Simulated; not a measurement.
# Cu2Rh: one candidate structure, part 2 of 4

Where does Cu2Rh go from the start given, beta-cristobalite type (Fd-3m, No. 227)?

DFT PBE, scalar-relativistic, plane waves, PAW.

**3. Coarse relaxation (candidate A)**

Edit input.yaml of step 2 so:

```diff
@@ -25 +25,6 @@
   eigenvalues: true
+relax:
+  adjacent_minimum: "off"
+  f_tol: 0.04
+  max_steps: 70
+  cell: { stress_tol: 0.4 }
```

Command:

```
$ dft run input.yaml --threads 1 --pin off --max-ram 2560MiB --backend cpu --events-out ev --progress --plain --runs-dir out
```

Log:

```text
Warning: RAYON_NUM_THREADS=1 ignored (pool sized by the plan → 1); use --threads N
Engine: dft, x86_64-unknown-linux-gnu
Pseudopotentials: kind: paw
Pseudopotential: Cu, paw, valence charge 19, recommended cutoff 420 eV (normal), Cu.paw
Pseudopotential: Rh, paw, valence charge 17, recommended cutoff 420 eV (normal), Rh.paw
Functional definition: PBE
  parameter kappa = 0.804
  parameter beta = 0.06672455060314922
  exchange = pbe_x(kappa = kappa, mu = beta*pi^2/3)
  correlation = pbe_c(beta = beta)
Crystal: 6 atoms, lattice volume = 103.445 Å³
Basis set: ecut = 420 eV, 2085 PW (Γ), exchange–correlation on 72×72×72 points (8 copies of the dense FFT grid, shifted against one another)
Bands: 66, of which v1, the nominal top of the filled ones, is band 55 counted from 1 (54 counted from 0)
Symmetry: 48 space group operations
Space group: Fd-3m (ITA 227), of the structure as read, at distance tolerance 4.7e-5 Å
k-points: 8 of 64
Non-local potential: Cu, projectors of the file, l = 0: 3, l = 1: 2, l = 2: 3, l = 3: 1
Non-local potential: Rh, projectors of the file, l = 0: 3, l = 1: 2, l = 2: 2, l = 3: 1
PAW form: soft (Blöchl's): semilocal exchange-correlation on the pseudo side does not see the compensation charge
PAW one-centre angular grid: Cu, 590 points (default); XC on 64 Gauss nodes
PAW one-centre angular grid: Rh, 590 points (default); XC on 64 Gauss nodes
Initial density: superposition of atomic densities (neutral atoms: chi_scale 0, normalization atom), corrected by the library's trained network
Initial wavefunctions: pseudopotential atomic-orbital guess
Functional: x = pbe(κ = 0.804, μ = 0.2195149727645171), c = pbe(β = 0.06672455060314922)
SCF iter   1: F=—  HF=-39229.159924 eV  |F-HF|=—  |Δ(HF+E_count)|=         —  Δρ=4.52e-2  dr2=9.16e-1  ethr=1.77e-3  ⟨swp⟩=5.6  Hψ=2088  notcnv=0  defer=11
preconditioner: auto → LDOS  [metal: Δε(μ)=0.128 eV  Ē_g=10.879 eV  σ=0.100 eV  W_gap=0.47  n_scr=26 (ndim 8)  ℏωp=28.7 eV  f_vac=0.334  D(μ)=3.91/eV (n_scr^D=26)  β→1.0]
SCF iter   2: F=—  HF=-39228.997682 eV  |F-HF|=—  |Δ(HF+E_count)|=   1.62e-1  Δρ=1.32e-2  dr2=2.21e-1  ethr=8.33e-4  ⟨swp⟩=2.8  Hψ=820  notcnv=0  defer=38
SCF iter   3: F=—  HF=-39228.973133 eV  |F-HF|=—  |Δ(HF+E_count)|=   2.45e-2  Δρ=1.01e-2  dr2=6.67e-2  ethr=2.01e-4  ⟨swp⟩=2.0  Hψ=772  notcnv=0  defer=38
SCF iter   4: F=—  HF=-39228.974093 eV  |F-HF|=—  |Δ(HF+E_count)|=   9.60e-4  Δρ=7.69e-3  dr2=4.61e-2  ethr=6.06e-5  ⟨swp⟩=2.0  Hψ=907  notcnv=0  defer=38
SCF iter   5: F=—  HF=-39228.962454 eV  |F-HF|=—  |Δ(HF+E_count)|=   1.16e-2  Δρ=2.47e-3  dr2=7.26e-3  ethr=4.19e-5  ⟨swp⟩=2.0  Hψ=795  notcnv=0  defer=38
SCF iter   6: F=—  HF=-39228.961159 eV  |F-HF|=—  |Δ(HF+E_count)|=   1.30e-3  Δρ=6.48e-4  dr2=5.41e-4  ethr=6.60e-6  ⟨swp⟩=2.0  Hψ=722  notcnv=0  defer=38
SCF iter   7: F=—  HF=-39228.961048 eV  |F-HF|=—  |Δ(HF+E_count)|=   1.10e-4  Δρ=1.10e-4  dr2=1.38e-5  ethr=4.92e-7  ⟨swp⟩=2.0  Hψ=736  notcnv=0  defer=38
SCF iter   8: F=—  HF=-39228.961013 eV  |F-HF|=—  |Δ(HF+E_count)|=   3.50e-5  Δρ=6.48e-6  dr2=3.89e-8  ethr=9.09e-11  ⟨swp⟩=10.6  Hψ=3166  notcnv=0
SCF iter   9: F=-39228.961013 eV  HF=-39228.961013 eV  |F-HF|=8.73e-11  |Δ(HF+E_count)|=   8.69e-9  Δρ=6.17e-7  dr2=2.52e-10  ethr=3.54e-11  ⟨swp⟩=2.6  Hψ=1737  notcnv=0
SCF 1 converged in 9 iterations: F = -39228.961013 eV  dr2 = 2.52e-10
relax step   1: F+E_penalty+E_count = -39228.96101325 eV  Δ(F+E_penalty+E_count) = +0.000e0 eV  max|allowed force component| = 1.850e-17 eV/Å  Δτ_max = 0.0000 Å  P = +273.433 GPa  Ω = 103.445 Å³  (9 SCF iters, dr2 threshold 1.00e-7 eV, accepted)
Crystal: 6 atoms, lattice volume = 119.323 Å³
Basis set: ecut = 420 eV, 2277 PW (Γ), exchange–correlation on 72×72×72 points (8 copies of the dense FFT grid, shifted against one another)
Initial density: handed on by an earlier stage of this run
Initial wavefunctions: those handed on with the density
iter 1 solved again at ethr=4.64e-4 eV; its pass at ethr=3.10e-3 eV (dr2=5.11e-1 eV) is discarded
SCF iter   1: F=—  HF=-39250.898374 eV  |F-HF|=—  |Δ(HF+E_count)|=         —  Δρ=2.49e-2  dr2=5.06e-1  ethr=4.64e-4  ⟨swp⟩=2.0  Hψ=2607  notcnv=0
preconditioner: auto → LDOS  [insulator: Δε(μ)=0.135 eV  Ē_g=10.038 eV  σ=0.100 eV  W_gap=0.51  n_scr=50 (ndim 8)  ℏωp=26.8 eV  f_vac=0.359  D(μ)=4.42/eV (n_scr^D=26)  ε∞_Penn≈8.1  β→1.0]
SCF iter   2: F=—  HF=-39251.075466 eV  |F-HF|=—  |Δ(HF+E_count)|=   1.77e-1  Δρ=3.38e-2  dr2=7.45e-1  ethr=4.60e-4  ⟨swp⟩=2.9  Hψ=1093  notcnv=0
SCF iter   3: F=—  HF=-39250.819746 eV  |F-HF|=—  |Δ(HF+E_count)|=   2.56e-1  Δρ=5.67e-3  dr2=4.57e-2  ethr=4.60e-4  ⟨swp⟩=2.0  Hψ=913  notcnv=0  defer=38
SCF iter   4: F=—  HF=-39250.817769 eV  |F-HF|=—  |Δ(HF+E_count)|=   1.98e-3  Δρ=1.53e-3  dr2=1.54e-3  ethr=4.15e-5  ⟨swp⟩=2.0  Hψ=776  notcnv=0  defer=38
SCF iter   5: F=—  HF=-39250.818326 eV  |F-HF|=—  |Δ(HF+E_count)|=   5.57e-4  Δρ=3.38e-4  dr2=1.09e-4  ethr=1.40e-6  ⟨swp⟩=2.1  Hψ=822  notcnv=0  defer=38
SCF iter   6: F=—  HF=-39250.818336 eV  |F-HF|=—  |Δ(HF+E_count)|=   9.67e-6  Δρ=1.79e-4  dr2=2.44e-5  ethr=9.95e-8  ⟨swp⟩=2.1  Hψ=712  notcnv=0  defer=38
SCF iter   7: F=—  HF=-39250.818334 eV  |F-HF|=—  |Δ(HF+E_count)|=   1.50e-6  Δρ=7.95e-5  dr2=4.93e-6  ethr=2.22e-8  ⟨swp⟩=1.2  Hψ=494  notcnv=0  defer=38
SCF iter   8: F=-39250.818333 eV  HF=-39250.818333 eV  |F-HF|=1.10e-8  |Δ(HF+E_count)|=   1.17e-6  Δρ=5.83e-6  dr2=4.15e-8  ethr=5.45e-10  ⟨swp⟩=8.2  Hψ=2641  notcnv=0
SCF 2 converged in 8 iterations: F = -39250.818333 eV  dr2 = 4.15e-8
relax step   2: F+E_penalty+E_count = -39250.81833284 eV  Δ(F+E_penalty+E_count) = -2.186e1 eV  max|allowed force component| = 2.467e-16 eV/Å  Δτ_max = 0.0000 Å  P = +177.157 GPa  Ω = 119.323 Å³  energy of the carried Pulay correction = -4.760e-2 eV  (8 SCF iters, dr2 threshold 6.00e-7 eV, accepted)
Crystal: 6 atoms, lattice volume = 136.748 Å³
Basis set: ecut = 420 eV, 2685 PW (Γ), exchange–correlation on 72×72×72 points (8 copies of the dense FFT grid, shifted against one another)
iter 1 solved again at ethr=3.32e-4 eV; its pass at ethr=3.10e-3 eV (dr2=3.65e-1 eV) is discarded
SCF iter   1: F=—  HF=-39266.331970 eV  |F-HF|=—  |Δ(HF+E_count)|=         —  Δρ=1.76e-2  dr2=3.63e-1  ethr=3.32e-4  ⟨swp⟩=1.6  Hψ=2551  notcnv=0
preconditioner: auto → LDOS  [insulator: Δε(μ)=0.166 eV  Ē_g=9.106 eV  σ=0.100 eV  W_gap=0.76  n_scr=50 (ndim 8)  ℏωp=25.0 eV  f_vac=0.401  D(μ)=2.61/eV (n_scr^D=14)  ε∞_Penn≈8.5  β→1.0]
SCF iter   2: F=—  HF=-39266.365100 eV  |F-HF|=—  |Δ(HF+E_count)|=   3.31e-2  Δρ=2.05e-2  dr2=3.27e-1  ethr=3.30e-4  ⟨swp⟩=3.5  Hψ=1100  notcnv=0
SCF iter   3: F=—  HF=-39266.278710 eV  |F-HF|=—  |Δ(HF+E_count)|=   8.64e-2  Δρ=8.01e-3  dr2=8.45e-2  ethr=2.97e-4  ⟨swp⟩=2.5  Hψ=990  notcnv=0  defer=9
SCF iter   4: F=—  HF=-39266.265290 eV  |F-HF|=—  |Δ(HF+E_count)|=   1.34e-2  Δρ=2.10e-3  dr2=2.61e-3  ethr=7.68e-5  ⟨swp⟩=2.1  Hψ=822  notcnv=0  defer=10
SCF iter   5: F=—  HF=-39266.265762 eV  |F-HF|=—  |Δ(HF+E_count)|=   4.72e-4  Δρ=5.20e-4  dr2=2.20e-4  ethr=2.37e-6  ⟨swp⟩=2.1  Hψ=786  notcnv=0  defer=10
SCF iter   6: F=—  HF=-39266.265906 eV  |F-HF|=—  |Δ(HF+E_count)|=   1.44e-4  Δρ=7.60e-5  dr2=3.83e-6  ethr=2.00e-7  ⟨swp⟩=2.0  Hψ=766  notcnv=0  defer=10
SCF iter   7: F=-39266.265909 eV  HF=-39266.265909 eV  |F-HF|=8.18e-8  |Δ(HF+E_count)|=   2.71e-6  Δρ=7.58e-6  dr2=4.30e-8  ethr=5.45e-10  ⟨swp⟩=9.9  Hψ=2645  notcnv=0
SCF 3 converged in 7 iterations: F = -39266.265909 eV  dr2 = 4.30e-8
relax step   3: F+E_penalty+E_count = -39266.26590876 eV  Δ(F+E_penalty+E_count) = -1.545e1 eV  max|allowed force component| = 8.172e-17 eV/Å  Δτ_max = 0.0000 Å  P = +112.642 GPa  Ω = 136.748 Å³  energy of the carried Pulay correction = -9.265e-2 eV  (7 SCF iters, dr2 threshold 6.00e-7 eV, accepted)
[... from here on, the SCF cycles and remarks between the steps are left out ...]
relax step   4: F+E_penalty+E_count = -39276.48617445 eV  Δ(F+E_penalty+E_count) = -1.022e1 eV  max|allowed force component| = 1.866e-16 eV/Å  Δτ_max = 0.0000 Å  P = +67.186 GPa  Ω = 155.313 Å³  energy of the carried Pulay correction = -1.341e-1 eV  (8 SCF iters, dr2 threshold 6.00e-7 eV, accepted)
relax step   5: F+E_penalty+E_count = -39282.59694078 eV  Δ(F+E_penalty+E_count) = -6.111e0 eV  max|allowed force component| = 1.018e-16 eV/Å  Δτ_max = 0.0000 Å  P = +29.483 GPa  Ω = 176.006 Å³  energy of the carried Pulay correction = -1.741e-1 eV  (8 SCF iters, dr2 threshold 6.00e-7 eV, accepted)
relax step   6: F+E_penalty+E_count = -39284.25859631 eV  Δ(F+E_penalty+E_count) = -1.662e0 eV  max|allowed force component| = 1.156e-16 eV/Å  Δτ_max = 0.0000 Å  P = -2.389 GPa  Ω = 196.412 Å³  energy of the carried Pulay correction = -2.083e-1 eV  (8 SCF iters, dr2 threshold 6.00e-7 eV, accepted)
relax step   7: F+E_penalty+E_count = -39284.27301608 eV  Δ(F+E_penalty+E_count) = -1.442e-2 eV  max|allowed force component| = 9.098e-17 eV/Å  Δτ_max = 0.0000 Å  P = +0.165 GPa  Ω = 194.720 Å³  energy of the carried Pulay correction = -2.056e-1 eV  (7 SCF iters, dr2 threshold 6.00e-7 eV, accepted)
relax step   8: F+E_penalty+E_count = -39288.80225570 eV  Δ(F+E_penalty+E_count) = -4.529e0 eV  max|allowed force component| = 9.560e-17 eV/Å  Δτ_max = 0.0000 Å  P = +29.488 GPa  Ω = 194.720 Å³  stress off target by 2.95e1 GPa  SCF on the basis re-selected at this cell (its energy is not comparable with the rows above)  (10 SCF iters)
relax step   9: F+E_penalty+E_count = -39291.75575536 eV  Δ(F+E_penalty+E_count) = -2.953e0 eV  max|allowed force component| = 1.403e-16 eV/Å  Δτ_max = 0.0000 Å  P = +18.724 GPa  Ω = 214.737 Å³  energy of the carried Pulay correction = -9.626e-3 eV  (8 SCF iters, dr2 threshold 6.00e-7 eV, accepted)
relax step  10: F+E_penalty+E_count = -39293.96393594 eV  Δ(F+E_penalty+E_count) = -2.208e0 eV  max|allowed force component| = 8.943e-17 eV/Å  Δτ_max = 0.0000 Å  P = +9.814 GPa  Ω = 240.309 Å³  energy of the carried Pulay correction = -2.601e-2 eV  (8 SCF iters, dr2 threshold 6.00e-7 eV, accepted)
relax step  11: F+E_penalty+E_count = -39295.04563676 eV  Δ(F+E_penalty+E_count) = -1.082e0 eV  max|allowed force component| = 5.320e-17 eV/Å  Δτ_max = 0.0000 Å  P = +3.276 GPa  Ω = 267.835 Å³  energy of the carried Pulay correction = -4.068e-2 eV  (9 SCF iters, dr2 threshold 6.00e-7 eV, accepted)
relax step  12: F+E_penalty+E_count = -39295.20422201 eV  Δ(F+E_penalty+E_count) = -1.586e-1 eV  max|allowed force component| = 8.635e-17 eV/Å  Δτ_max = 0.0000 Å  P = +0.032 GPa  Ω = 284.116 Å³  energy of the carried Pulay correction = -4.822e-2 eV  (8 SCF iters, dr2 threshold 6.00e-7 eV, accepted)
relax step  13: F+E_penalty+E_count = -39295.54378130 eV  Δ(F+E_penalty+E_count) = -3.396e-1 eV  max|allowed force component| = 4.009e-17 eV/Å  Δτ_max = 0.0000 Å  P = +2.354 GPa  Ω = 284.116 Å³  stress off target by 2.35e0 GPa  SCF on the basis re-selected at this cell (its energy is not comparable with the rows above)  (10 SCF iters)
relax step  14: F+E_penalty+E_count = -39295.67598682 eV  Δ(F+E_penalty+E_count) = -1.322e-1 eV  max|allowed force component| = 8.327e-17 eV/Å  Δτ_max = 0.0000 Å  P = +1.092 GPa  Ω = 296.841 Å³  energy of the carried Pulay correction = -2.649e-3 eV  (8 SCF iters, dr2 threshold 6.00e-7 eV, accepted)
relax step  15: F+E_penalty+E_count = -39295.71724943 eV  Δ(F+E_penalty+E_count) = -4.126e-2 eV  max|allowed force component| = 2.313e-17 eV/Å  Δτ_max = 0.0000 Å  P = +0.149 GPa  Ω = 308.810 Å³  energy of the carried Pulay correction = -6.556e-3 eV  (8 SCF iters, dr2 threshold 6.00e-7 eV, accepted)
Basis set: ecut = 420 eV, 5985 PW (Γ), exchange–correlation on 108×108×108 points (8 copies of the dense FFT grid, shifted against one another)
iter 1 solved again at ethr=1.03e-6 eV; its pass at ethr=3.10e-3 eV (dr2=1.13e-3 eV) is discarded
SCF iter   1: F=—  HF=-39295.664133 eV  |F-HF|=—  |Δ(HF+E_count)|=         —  Δρ=7.85e-4  dr2=3.78e-4  ethr=1.03e-6  ⟨swp⟩=3.0  Hψ=3224  notcnv=0
preconditioner: auto → LDOS  [metal: Δε(μ)=0.040 eV  Ē_g=5.185 eV  σ=0.100 eV  W_gap=0.22  n_scr=58 (ndim 8)  ℏωp=16.6 eV  f_vac=0.558  D(μ)=12.44/eV (n_scr^D=112)  β→1.0]
SCF iter   2: F=—  HF=-39295.720953 eV  |F-HF|=—  |Δ(HF+E_count)|=   5.68e-2  Δρ=3.71e-4  dr2=7.03e-4  ethr=3.43e-7  ⟨swp⟩=3.0  Hψ=1066  notcnv=0
SCF iter   3: F=—  HF=-39295.718618 eV  |F-HF|=—  |Δ(HF+E_count)|=   2.33e-3  Δρ=1.38e-4  dr2=4.74e-5  ethr=3.43e-7  ⟨swp⟩=2.0  Hψ=857  notcnv=0
SCF iter   4: F=—  HF=-39295.718773 eV  |F-HF|=—  |Δ(HF+E_count)|=   1.55e-4  Δρ=1.12e-4  dr2=3.24e-5  ethr=4.31e-8  ⟨swp⟩=2.4  Hψ=756  notcnv=0
SCF iter   5: F=—  HF=-39295.720783 eV  |F-HF|=—  |Δ(HF+E_count)|=   2.01e-3  Δρ=6.01e-5  dr2=8.52e-6  ethr=2.95e-8  ⟨swp⟩=3.0  Hψ=953  notcnv=0
SCF iter   6: F=—  HF=-39295.720712 eV  |F-HF|=—  |Δ(HF+E_count)|=   7.12e-5  Δρ=4.64e-5  dr2=5.26e-6  ethr=7.75e-9  ⟨swp⟩=2.0  Hψ=728  notcnv=0
SCF iter   7: F=—  HF=-39295.720711 eV  |F-HF|=—  |Δ(HF+E_count)|=   1.13e-6  Δρ=2.41e-5  dr2=1.55e-6  ethr=4.78e-9  ⟨swp⟩=2.0  Hψ=677  notcnv=0
SCF iter   8: F=—  HF=-39295.720711 eV  |F-HF|=—  |Δ(HF+E_count)|=   4.39e-7  Δρ=7.11e-6  dr2=1.42e-7  ethr=1.41e-9  ⟨swp⟩=2.0  Hψ=745  notcnv=0
SCF iter   9: F=-39295.720711 eV  HF=-39295.720711 eV  |F-HF|=6.69e-10  |Δ(HF+E_count)|=   3.52e-8  Δρ=8.62e-7  dr2=1.81e-9  ethr=3.49e-12  ⟨swp⟩=4.9  Hψ=2230  notcnv=0
SCF 16 converged in 9 iterations: F = -39295.720711 eV  dr2 = 1.81e-9
relax step  16: F+E_penalty+E_count = -39295.72071113 eV  Δ(F+E_penalty+E_count) = -3.462e-3 eV  max|allowed force component| = 1.696e-17 eV/Å  Δτ_max = 0.0000 Å  P = +0.113 GPa  Ω = 308.810 Å³  stress off target by 1.13e-1 GPa  SCF on the basis re-selected at this cell (its energy is not comparable with the rows above)  (9 SCF iters)
basis re-selected at this cell: Δ(F+E_penalty+E_count) = -3.462e-3 eV, ΔP = -0.037 GPa vs the last step (what re-selecting the basis moved, of the pressure what is left beyond the Pulay correction that the steps carried, after the strain that the cell walked since its last selection, with what the two solves' SCF thresholds leave and, on support functions, any second-order correction that the steps lacked; it is no measure of the basis error at this ecutwfc). The dense FFT grid was sized anew with the basis: this SCF ran on 54×54×54 points, the steps before it on 50×50×50, so part of this shift can come from that change (see relax.cell in the input reference). This SCF's stress stands 1.13e-1 GPa from its target on what of the cell is left free (relax.cell.stress_tol is 4.00e-1 GPa) and its largest allowed force component is 1.70e-17 eV/Å (relax.f_tol is 4.00e-2 eV/Å): within both
SCF converged after 9 iterations
Free energy (F): -39295.720711 eV
Harris-Foulkes:  -39295.720711 eV  (|F-HF|=6.69e-10)
Internal energy: -39295.658537 eV  (E = F + TS)
E sigma→0 (E₀):  -39295.689624 eV
Entropy (-TS):   -0.062174 eV (-10.362 meV/atom)
Fermi energy:    0.396870 eV
--- Per-component energies (eV) ---
  E_band       = -3448.689680
  E_kinetic    = 2340.319796
  E_local      = -40442.021054  (includes V_loc(G=0)·N_el)
  E_nonlocal   = 2286.774477
  E_hartree    = 17866.843379
  E_xc         = -787.361217
  E_vxc        = -998.583587  (∫ρ·V_xc dr)
  E_paw        = -13836.326386  (= ΣΔE_a)
  E_vpaw       = -2368.877755  (= ΣTr[D̂ρ^β])
  E_aug_tail   = 0.002772  (compensation charges beyond the density's cutoff)
  E_ewald      = -6723.890304
  E_smearing   = -0.062174  (= −TS)
  E_closure    = -0.000000  (closes the sum)
  Σ components = -39295.720711   (vs F -39295.720711, Δ=0.00e0)
--- Forces (eV/Å), atoms counted from 1 ---
  atom   1  Cu     0.00000000    -0.00000000     0.00000000
  atom   2  Cu     0.00000000    -0.00000000     0.00000000
  atom   3  Cu     0.00000000    -0.00000000    -0.00000000
  atom   4  Cu     0.00000000     0.00000000    -0.00000000
  atom   5  Rh    -0.00000000    -0.00000000     0.00000000
  atom   6  Rh    -0.00000000     0.00000000     0.00000000
  max |Σ_I F_I| component: 3.70e-17 eV/Å
--- Stress (GPa, compression-positive) ---
        0.112532       0.000000       0.000000
        0.000000       0.112532      -0.000000
        0.000000      -0.000000       0.112532
  P = ⅓ Tr σ = 0.1125 GPa (1.125 kbar)
--- Band table (eV; the first three rows and the last of 8) ---
  k-point 0: bands = ["-111.0527", "-111.0527", "-111.0527", "-111.0527", "-76.8736", "-76.8719", "-68.6953", "-68.6953", "-68.6953", "-68.6920", "-68.3029", "-68.3029", "-68.3029", "-68.3029", "-68.3029", "-68.3028", "-68.3028", "-68.3028", "-44.8109", "-44.8109", "-44.8109", "-44.8054", "-44.8054", "-44.8054", "-3.1326", "-2.8307", "-2.8307", "-2.8307", "-2.3589", "-2.3589", "-1.5258", "-1.5258", "-1.5258", "-1.1663", "-1.1663", "-1.1663", "-1.1625", "-0.9637", "-0.9637", "-0.9637", "-0.9086", "-0.9086", "-0.9059", "-0.9059", "-0.9059", "-0.8800", "-0.8800", "-0.8418", "-0.8418", "-0.8418", "-0.0517", "-0.0517", "-0.0517", "0.3343", "0.7705", "0.7705", "2.4105", "2.4105", "2.4105", "3.1775", "3.1775", "3.1775", "5.7963", "5.7963", "5.8200", "7.6702"]
  k-point 1: bands = ["-111.0527", "-111.0527", "-111.0527", "-111.0527", "-76.8734", "-76.8721", "-68.6953", "-68.6953", "-68.6949", "-68.6923", "-68.3029", "-68.3029", "-68.3029", "-68.3029", "-68.3029", "-68.3028", "-68.3028", "-68.3028", "-44.8109", "-44.8109", "-44.8103", "-44.8061", "-44.8055", "-44.8055", "-3.0551", "-2.8139", "-2.8139", "-2.8003", "-2.3046", "-2.3046", "-1.7237", "-1.6901", "-1.6901", "-1.3474", "-1.3474", "-1.1841", "-1.1664", "-1.0553", "-1.0553", "-0.9818", "-0.9248", "-0.9248", "-0.8711", "-0.8711", "-0.8421", "-0.7470", "-0.7470", "-0.5532", "-0.4772", "-0.4772", "-0.3835", "-0.0643", "-0.0643", "0.2579", "0.6411", "0.6411", "2.0784", "2.1304", "2.1304", "3.5745", "3.5745", "4.0111", "5.7714", "5.7714", "6.3111", "7.2073"]
  k-point 2: bands = ["-111.0527", "-111.0527", "-111.0527", "-111.0527", "-76.8731", "-76.8723", "-68.6953", "-68.6953", "-68.6945", "-68.6928", "-68.3029", "-68.3029", "-68.3029", "-68.3028", "-68.3028", "-68.3028", "-68.3028", "-68.3028", "-44.8109", "-44.8109", "-44.8094", "-44.8069", "-44.8055", "-44.8055", "-2.9710", "-2.7968", "-2.7968", "-2.7569", "-2.2066", "-2.2066", "-1.9044", "-1.9044", "-1.9005", "-1.3793", "-1.3793", "-1.1665", "-1.1116", "-1.1116", "-1.0581", "-0.9693", "-0.9251", "-0.9251", "-0.8711", "-0.8711", "-0.8423", "-0.8074", "-0.6865", "-0.6865", "-0.0940", "-0.0940", "-0.0875", "-0.0797", "-0.0797", "-0.0399", "0.4031", "0.4031", "1.9159", "1.9616", "1.9616", "3.8511", "3.8511", "5.1539", "6.0950", "6.1811", "6.1811", "6.6229"]
  k-point 7: bands = ["-111.0527", "-111.0527", "-111.0527", "-111.0527", "-76.8727", "-76.8727", "-68.6953", "-68.6953", "-68.6936", "-68.6936", "-68.3029", "-68.3029", "-68.3028", "-68.3028", "-68.3028", "-68.3028", "-68.3028", "-68.3028", "-44.8108", "-44.8108", "-44.8082", "-44.8082", "-44.8056", "-44.8056", "-2.8496", "-2.8496", "-2.7588", "-2.7588", "-2.1073", "-2.1073", "-2.0422", "-2.0422", "-1.6936", "-1.6936", "-1.5187", "-1.5187", "-0.9834", "-0.9834", "-0.9591", "-0.9591", "-0.9190", "-0.9190", "-0.8956", "-0.8956", "-0.8612", "-0.8612", "-0.4004", "-0.4004", "-0.1364", "-0.1364", "-0.1155", "-0.1155", "0.0774", "0.0774", "0.2297", "0.2297", "1.4111", "1.4111", "3.3349", "3.3349", "4.5777", "4.5777", "5.9288", "5.9288", "6.5542", "6.5542"]
--- Relaxed structure (13 steps of the walk, 13 accepted, 3 SCFs on fresh bases) ---
  F+E_penalty+E_count = -39295.72071113 eV   max|allowed force component| = 1.696e-17 eV/Å   (the final SCF, on the basis selected at the relaxed cell)
  cell:  # Å, volume = 308.8096 Å³
    - [-2.0891025334871916e-32, 5.36480055624904, 5.36480055624904]
    - [5.36480055624904, -1.7617248803736504e-32, 5.36480055624904]
    - [5.36480055624904, 5.36480055624904, -7.961518801399357e-33]
  atoms:
    - { symbol: Cu, position: [0.625, 0.625, 0.625] }
    - { symbol: Cu, position: [0.1250000000000001, 0.625, 0.625] }
    - { symbol: Cu, position: [0.625, 0.625, 0.1250000000000001] }
    - { symbol: Cu, position: [0.625, 0.1250000000000001, 0.625] }
    - { symbol: Rh, position: [0.5, 0.5, 0.5] }
    - { symbol: Rh, position: [0.75, 0.75, 0.75] }
```

Run time: 2.5 min. Hardware: 1 thread of Intel Xeon Platinum 8259CL at 2.50GHz (Skylake/Cascade Lake), shared host; peak memory 0.65 GiB.

The steps of the relaxation:

| step | energy from step 1 (eV/cell) | largest force component (eV/Å) | pressure (GPa) | volume (Å³) |
| --- | --- | --- | --- | --- |
| 1 | 0.0000 | 0.0000 | 273.43 | 103.44 |
| 2 | -21.8573 | 0.0000 | 177.16 | 119.32 |
| 3 | -37.3049 | 0.0000 | 112.64 | 136.75 |
| 4 | -47.5252 | 0.0000 | 67.19 | 155.31 |
| 5 | -53.6359 | 0.0000 | 29.48 | 176.01 |
| 6 | -55.2976 | 0.0000 | -2.39 | 196.41 |
| 7 | -55.3120 | 0.0000 | 0.17 | 194.72 |
| 8 | -59.8412 | 0.0000 | 29.49 | 194.72 |
| 9 | -62.7947 | 0.0000 | 18.72 | 214.74 |
| 10 | -65.0029 | 0.0000 | 9.81 | 240.31 |
| 11 | -66.0846 | 0.0000 | 3.28 | 267.83 |
| 12 | -66.2432 | 0.0000 | 0.03 | 284.12 |
| 13 | -66.5828 | 0.0000 | 2.35 | 284.12 |
| 14 | -66.7150 | 0.0000 | 1.09 | 296.84 |
| 15 | -66.7562 | 0.0000 | 0.15 | 308.81 |
| 16 | -66.7597 | 0.0000 | 0.11 | 308.81 |

Step 1 is the start. Steps 8, 13, 16 each repeat the geometry before them on a plane-wave basis chosen anew, so the energy can jump there without any move.

Lengths and angles in the start's conventional setting:

|  | before | after | change |
| --- | --- | --- | --- |
| a (Å) | 7.452 | 10.730 | +44.0 % |
| b (Å) | 7.452 | 10.730 | +44.0 % |
| c (Å) | 7.452 | 10.730 | +44.0 % |
| volume (Å³/atom) | 17.24 | 51.47 | +198.5 % |
| shortest distance (Å) | 1.613 | 2.323 | +44.0 % |
| space group (0.01 Å) | Fd-3m | Fd-3m | same |

Forces and stress were held to the start's 48 operations: a distortion of lower symmetry was not tested.

[end of part 2 of 4]
